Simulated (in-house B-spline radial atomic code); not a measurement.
# Fr⁴⁶⁺: RPA and G0W0 on different mean-field starts

G0W0 and RPA are one-shot methods. How much does the choice of start matter for Fr⁴⁶⁺?

Method: RPA, second order, AC-SOSEX and G0W0 (contour deformation) on a scalar-relativistic mean field, all electrons; no spin-orbit coupling, Breit or QED terms, no two-electron picture change. Code: an in-house B-spline radial atomic code, version 1.

### Step 1. Starting point

| Property | Result |
| --- | --- |
| element | francium (Z = 87) |
| charge | +46 |
| electrons | 41 |
| configuration | [Kr] 4d5 |
| Hamiltonian | scalar-relativistic (spin-free one-electron X2C), finite nucleus |
| starts | Hartree-Fock, PBE, exchange-only LDA, r2SCAN |

The outer shells:

Fr46+
```
[Kr] core
4d [↑ ][↑ ][↑ ][↑ ][↑ ]
```

### Step 2. Hartree-Fock start

Settings of the run:

```ini
Z = 87
electrons = 41.0
configuration = [Kr] 4d5
hamiltonian = x2c
method = hf
lmax = 9
rms_radius = 5.6951
spin_polarised = True
box_radius = 2.23
intervals = 60
```

Run with:

```sh
$ python run_gw.py task.json out
```

The settings of every run stand in task.json; they run in order.

Results of the run (chosen fields of its result record, rounded):

```text
{
  "status": "converged",
  "energies [hartree]": {
    "mean_field": -22828.49129,
    "exx_total": -22828.49129,
    "exchange": -344.8829031,
    "rpa": -3.6630056,
    "rpa_summed": -3.6060913,
    "direct_second_order": -3.8583329,
    "second_order_exchange": 1.1052787,
    "sosex": 1.075457
  },
  "rpa_by_multipole [hartree]": [-0.659882, -1.42142, -0.618092, -0.430539, -0.220313, -0.131453, -0.0647158, -0.0360949, -0.016096, -0.00589557, -0.00139894, -0.000190966],
  "polarisability [bohr^3: independent particles, RPA]": [0.0286701, 0.0212679],
  "gap [hartree]": 12.95717,
  "levels [hartree]": [
    {"name": "4d up", "occ": 1, "e": -91.18726, "sx": -5.703814, "vxc": -5.703814, "sc": -0.01260826, "z": 0.9934175, "qp": -91.20301, "tail": -0.003136206},
    {"name": "4p down", "occ": 1, "e": -101.526, "sx": -5.127236, "vxc": -5.127236, "sc": -0.07040154, "z": 0.9928752, "qp": -101.5991, "tail": -0.002696812},
    {"name": "4p up", "occ": 1, "e": -103.1206, "sx": -6.748783, "vxc": -6.748783, "sc": 0.6586651, "z": 0.8635398, "qp": -102.4642, "tail": -0.002337924},
    {"name": "4s down", "occ": 1, "e": -112.7703, "sx": -6.131089, "vxc": -6.131089, "sc": 0.6677, "z": 0.8723843, "qp": -112.1049, "tail": -0.002228373},
    {"name": "4d down", "occ": 0, "e": -87.87004, "sx": -2.354475, "vxc": -2.354475, "sc": -0.1684608, "z": 0.9933027, "qp": -88.04163, "tail": -0.003127651}
  ]
}
```

It took 4.8 s on 1 thread, shared host.

In the record, exx_total is the Hartree-Fock functional on the start's orbitals, rpa_summed the RPA energy up to lmax and rpa the same with the tail beyond it, gap the smallest same-spin excitation energy of the start. For a level, e is the start's value, sx and sc the exchange and correlation self-energies, vxc the start's own term, z the quasi-particle weight, and qp = e + sx − vxc + sc + tail. Deeper levels of weight under 0.85 meet poles of the self-energy and are not shown.

The 4d↑ level moves from -2481.33 to -2481.76 eV (weight 0.99).

The largest part of the RPA energy comes from multipole 1 (39 % of the sum).

### Step 3. PBE start

The settings differ from step 2 so:

```diff
@@ -4,3 +4,3 @@
 hamiltonian = x2c
-method = hf
+method = pbe,pbe
 lmax = 9
```

From the record:

```text
{
  "status": "converged",
  "energies [hartree]": {
    "mean_field": -22832.5877,
    "exx_total": -22828.45691,
    "exchange": -344.8346651,
    "rpa": -3.8204813,
    "rpa_summed": -3.7631257,
    "direct_second_order": -4.0579477,
    "second_order_exchange": 1.1564394,
    "sosex": 1.1200895
  },
  "rpa_by_multipole [hartree]": [-0.681266, -1.50636, -0.641188, -0.447647, -0.226161, -0.134605, -0.0656402, -0.0364772, -0.016237, -0.0059409, -0.00140872, -0.000192122],
  "polarisability [bohr^3: independent particles, RPA]": [0.0347755, 0.0242791],
  "gap [hartree]": 10.14189,
  "levels [hartree]": [
    {"name": "4d up", "occ": 1, "e": -89.86429, "sx": -5.725128, "vxc": -4.408758, "sc": -0.004910225, "z": 0.9913854, "qp": -91.18873, "tail": -0.003164181},
    {"name": "4p down", "occ": 1, "e": -100.3321, "sx": -5.158314, "vxc": -3.969911, "sc": -0.06887818, "z": 0.9907842, "qp": -101.5921, "tail": -0.002717318},
    {"name": "4d down", "occ": 0, "e": -89.24969, "sx": -2.393862, "vxc": -3.788939, "sc": -0.1871144, "z": 0.9911917, "qp": -88.0449, "tail": -0.003170326}
  ]
}
```

It took 4.9 s on 1 thread, shared host.

The 4d↑ level moves from -2445.33 to -2481.37 eV (weight 0.99).

### Step 4. Exchange-only LDA start

The settings differ from step 3 so:

```diff
@@ -4,3 +4,3 @@
 hamiltonian = x2c
-method = pbe,pbe
+method = lda,
 lmax = 9
```

From the record:

```text
{
  "status": "converged",
  "energies [hartree]": {
    "mean_field": -22812.51133,
    "exx_total": -22828.44611,
    "exchange": -344.6646802,
    "rpa": -3.82218,
    "rpa_summed": -3.7648431,
    "direct_second_order": -4.0602482,
    "second_order_exchange": 1.1567538,
    "sosex": 1.1203191
  },
  "rpa_by_multipole [hartree]": [-0.682374, -1.50699, -0.641289, -0.447641, -0.226126, -0.134564, -0.065618, -0.0364651, -0.0162317, -0.00593912, -0.0014082, -0.000192047],
  "polarisability [bohr^3: independent particles, RPA]": [0.0348758, 0.0243333],
  "gap [hartree]": 10.10311,
  "levels [hartree]": [
    {"name": "4d up", "occ": 1, "e": -89.74588, "sx": -5.725715, "vxc": -4.282661, "sc": -0.0036975, "z": 0.9913382, "qp": -91.1958, "tail": -0.003161277},
    {"name": "4p down", "occ": 1, "e": -100.1935, "sx": -5.15988, "vxc": -3.823412, "sc": -0.06737908, "z": 0.9907448, "qp": -101.6, "tail": -0.002714946},
    {"name": "4d down", "occ": 0, "e": -89.14509, "sx": -2.396203, "vxc": -3.678115, "sc": -0.1864795, "z": 0.9911952, "qp": -88.05282, "tail": -0.003168812}
  ]
}
```

Wall time 4.7 s (1 thread, shared host).

Highest level 4d↑: -2442.11 eV in the start, -2481.56 eV after G0W0, weight 0.99.

### Step 5. r2SCAN start

The settings differ from step 4 so:

```diff
@@ -4,3 +4,3 @@
 hamiltonian = x2c
-method = lda,
+method = r2scan
 lmax = 9
```

From the record:

```text
{
  "status": "converged",
  "energies [hartree]": {
    "mean_field": -22832.43222,
    "exx_total": -22828.47335,
    "exchange": -344.8618912,
    "rpa": -3.7952817,
    "rpa_summed": -3.7382983,
    "direct_second_order": -4.0276841,
    "second_order_exchange": 1.148086,
    "sosex": 1.1125507
  },
  "rpa_by_multipole [hartree]": [-0.676618, -1.49642, -0.637123, -0.444614, -0.224695, -0.133732, -0.0652245, -0.0362437, -0.0161322, -0.00590259, -0.00139946, -0.000190934],
  "polarisability [bohr^3: independent particles, RPA]": [0.0341835, 0.0239831],
  "gap [hartree]": 10.34744,
  "levels [hartree]": [
    {"name": "4d up", "occ": 1, "e": -89.9767, "sx": -5.721027, "vxc": -4.511435, "sc": -0.006263045, "z": 0.9916467, "qp": -91.19569, "tail": -0.003135514},
    {"name": "4p down", "occ": 1, "e": -100.4291, "sx": -5.151791, "vxc": -4.055731, "sc": -0.06926372, "z": 0.9910355, "qp": -101.5971, "tail": -0.002690512},
    {"name": "4d down", "occ": 0, "e": -89.13901, "sx": -2.391005, "vxc": -3.669102, "sc": -0.1836186, "z": 0.9914736, "qp": -88.04767, "tail": -0.003138772}
  ]
}
```

Run time: 4 s. Hardware: 1 thread, shared host.

The 4d↑ level moves from -2448.39 to -2481.56 eV (weight 0.99).

### Step 6. All runs in one table

```tsv
start	level	mean field (eV)	G0W0 (eV)	weight	RPA (hartree)	RPA+SOSEX (hartree)	α, direct RPA (bohr³)	time	miss (eV)
Hartree-Fock	4d↑	-2481.33	-2481.76	0.993	-3.66301	-2.58755	0.02127	4.8 s	+31.8
PBE	4d↑	-2445.33	-2481.37	0.991	-3.82048	-2.70039	0.02428	4.9 s	+31.4
exchange-only LDA	4d↑	-2442.11	-2481.56	0.991	-3.82218	-2.70186	0.02433	4.7 s	+31.6
r2SCAN	4d↑	-2448.39	-2481.56	0.992	-3.79528	-2.68273	0.02398	4 s	+31.6
```

The miss is the G0W0 removal energy (the level with its sign changed) less the tabulated theoretical ionisation energy, 2450.0 ± 4 eV. Times are single runs on a shared host.

### Step 7. What came out

```
                                          quantity                                                              value
   highest level, mean field (range over the runs)                                            -2481.33 to -2442.11 eV
         highest level, G0W0 (range over the runs)                                            -2481.76 to -2481.37 eV
                            RPA correlation energy                                           -3.822 to -3.663 hartree
                                         RPA+SOSEX                                         -2.7019 to -2.5875 hartree
tabulated theoretical ionisation energy (4d shell)  2450.0 ± 4 eV (NIST Atomic Spectra Database, ionization energies)
               G0W0 removal energy less that value                                                  +31.4 to +31.8 eV
```

In words: G0W0 turns a spread of 39.2 eV among the starts into one of 0.39 eV, 0.99 % of it. On the semilocal starts the correction is downwards, 33 to 39 eV, since their self-interaction lifts occupied levels. RPA gives the most correlation on exchange-only LDA and the least on Hartree-Fock (4.2 % apart); over the runs it loosely follows the gap of the start, as smaller excitation energies give more correlation. The tabulated theoretical ionisation energy is 2450.0 ± 4 eV. G0W0 is off by about +31.6 eV (+1.3 %) in every run shown, whatever the start. Spin-orbit coupling is left out: in so heavy and highly charged an ion the half-filled shell is really jj-coupled, so the high-spin state computed here is a model and the comparison is rough. Read as a removal energy, the bare PBE level is off by -4.67 eV (-0.19 %) and the nearest bare level, r2SCAN's, by -1.61 eV, nearer than G0W0, but by cancellation: self-interaction lowers its value while this Hamiltonian leaves the G0W0 value too high. Spin-orbit coupling, which splits the 4d shell strongly in so heavy an element, is left out.
